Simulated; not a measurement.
**TaHg: one candidate structure**

Aim: relax TaHg from this start, CoSn type (P6/mmm, No. 191), and see where it ends.

Computed with an electronic-structure code (DFT PBE, scalar-relativistic, plane waves, PAW, unless a step's input says otherwise).

### Step 1. Starting point

It takes space group P6/mmm (No. 191, hexagonal). The conventional cell has a = 5.551 Å, b = 5.551 Å, c = 4.479 Å, α = 90.00°, β = 90.00°, γ = 120.00°. Around Ta (site symmetry mmm) lie 6 Hg at 2.75 to 2.78 Å and 4 Ta at 2.78 Å. Hg (site symmetry 6/mmm) has 6 Ta at 2.78 Å as nearest neighbours. Around Hg (site symmetry -6m2) lie 6 Ta at 2.75 Å.

As a file:

```cif
data_structure
_symmetry_space_group_name_H-M 'P 1'
_symmetry_Int_Tables_number 1
_cell_length_a 5.5513
_cell_length_b 5.5513
_cell_length_c 4.4789
_cell_angle_alpha 90.000
_cell_angle_beta 90.000
_cell_angle_gamma 120.000
_cell_volume 119.53
loop_
_atom_site_label
_atom_site_type_symbol
_atom_site_fract_x
_atom_site_fract_y
_atom_site_fract_z
_atom_site_occupancy
Ta1 Ta 0.50000 0.00000 0.00000 1
Ta2 Ta 0.50000 0.50000 0.00000 1
Ta3 Ta 0.00000 0.50000 0.00000 1
Hg1 Hg 0.00000 0.00000 0.00000 1
Hg2 Hg 0.33333 0.66667 0.50000 1
Hg3 Hg 0.66667 0.33333 0.50000 1
```

### Step 2. Quick check of gap, pressure and forces

The input, input.yaml:

```yaml
crystal:
  lattice:
    - [5.5512629423, 0.0, 0.0]
    - [-2.7756314712, 4.8075347312, 0.0]
    - [0.0, 0.0, 4.4788598739]
  atoms:
    - { symbol: Ta, position: [0.5, 0.0, 0.0] }
    - { symbol: Ta, position: [0.5, 0.5, 0.0] }
    - { symbol: Ta, position: [0.0, 0.5, 0.0] }
    - { symbol: Hg, position: [0.0, 0.0, 0.0] }
    - { symbol: Hg, position: [0.3333333333, 0.6666666667, 0.5] }
    - { symbol: Hg, position: [0.6666666667, 0.3333333333, 0.5] }
basis:
  ecutwfc: 420
kpoints:
  mp_grid: { grid: [6, 6, 4] }
hamiltonian:
  xc: pbe
scf:
  occupations: { method: gaussian, width: 0.1 }
  lower_state_search: "off"
output:
  forces: true
  stress: true
  eigenvalues: true
```

On the command line:

```bash
$ dft run input.yaml --threads 1 --pin off --max-ram 2560MiB --backend cpu --events-out ev --progress --plain --runs-dir out
```

The program printed, cut to the lines that bear on the results:

```text
Warning: RAYON_NUM_THREADS=1 ignored (pool sized by the plan → 1); use --threads N
[...]
Pseudopotentials: kind: paw
Pseudopotential: Ta, paw, valence charge 13, recommended cutoff 420 eV (normal), Ta.paw
Pseudopotential: Hg, paw, valence charge 20, recommended cutoff 420 eV (normal), Hg.paw
Functional definition: PBE
[...]
Crystal: 6 atoms, lattice volume = 119.531 Å³
Basis set: ecut = 420 eV, 2331 PW (Γ), exchange–correlation on 80×80×60 points (8 copies of the dense FFT grid, shifted against one another)
Bands: 60, of which v1, the nominal top of the filled ones, is band 50 counted from 1 (49 counted from 0)
Symmetry: 24 space group operations
Space group: P6/mmm (ITA 191), of the structure as read, at distance tolerance 4.9e-5 Å
[...]
SCF converged after 6 iterations
Free energy (F): -71232.424355 eV
[...]
E sigma→0 (E₀):  -71232.418154 eV
Entropy (-TS):   -0.012402 eV (-2.067 meV/atom)
Fermi energy:    17.603033 eV
[...]
--- Forces (eV/Å), atoms counted from 1 ---
  atom   1  Ta    -0.00000000     0.00000000     0.00000000
  atom   2  Ta     0.00000000     0.00000000     0.00000000
  atom   3  Ta     0.00000000     0.00000000     0.00000000
  atom   4  Hg    -0.00000000     0.00000000     0.00000000
  atom   5  Hg     0.00000000    -0.00000000     0.00000000
  atom   6  Hg     0.00000000     0.00000000     0.00000000
[...]
--- Stress (GPa, compression-positive) ---
       18.384977       0.000000       0.000000
        0.000000      18.384977       0.000000
        0.000000       0.000000      34.272858
  P = ⅓ Tr σ = 23.6809 GPa (236.809 kbar)
--- Band table (eV; the first three rows and the last of 21) ---
[...]
```

Wall time 8 s (1 thread of Arm Neoverse V2, shared host); peak memory 0.42 GiB.

Read-out: pressure 23.7 GPa, largest force 0.00 eV/Å, gap on this mesh none (metal). With stress or forces this large, a rough relaxation on a coarse mesh goes ahead of the careful one.

(Part 1 of 3 ends here.)
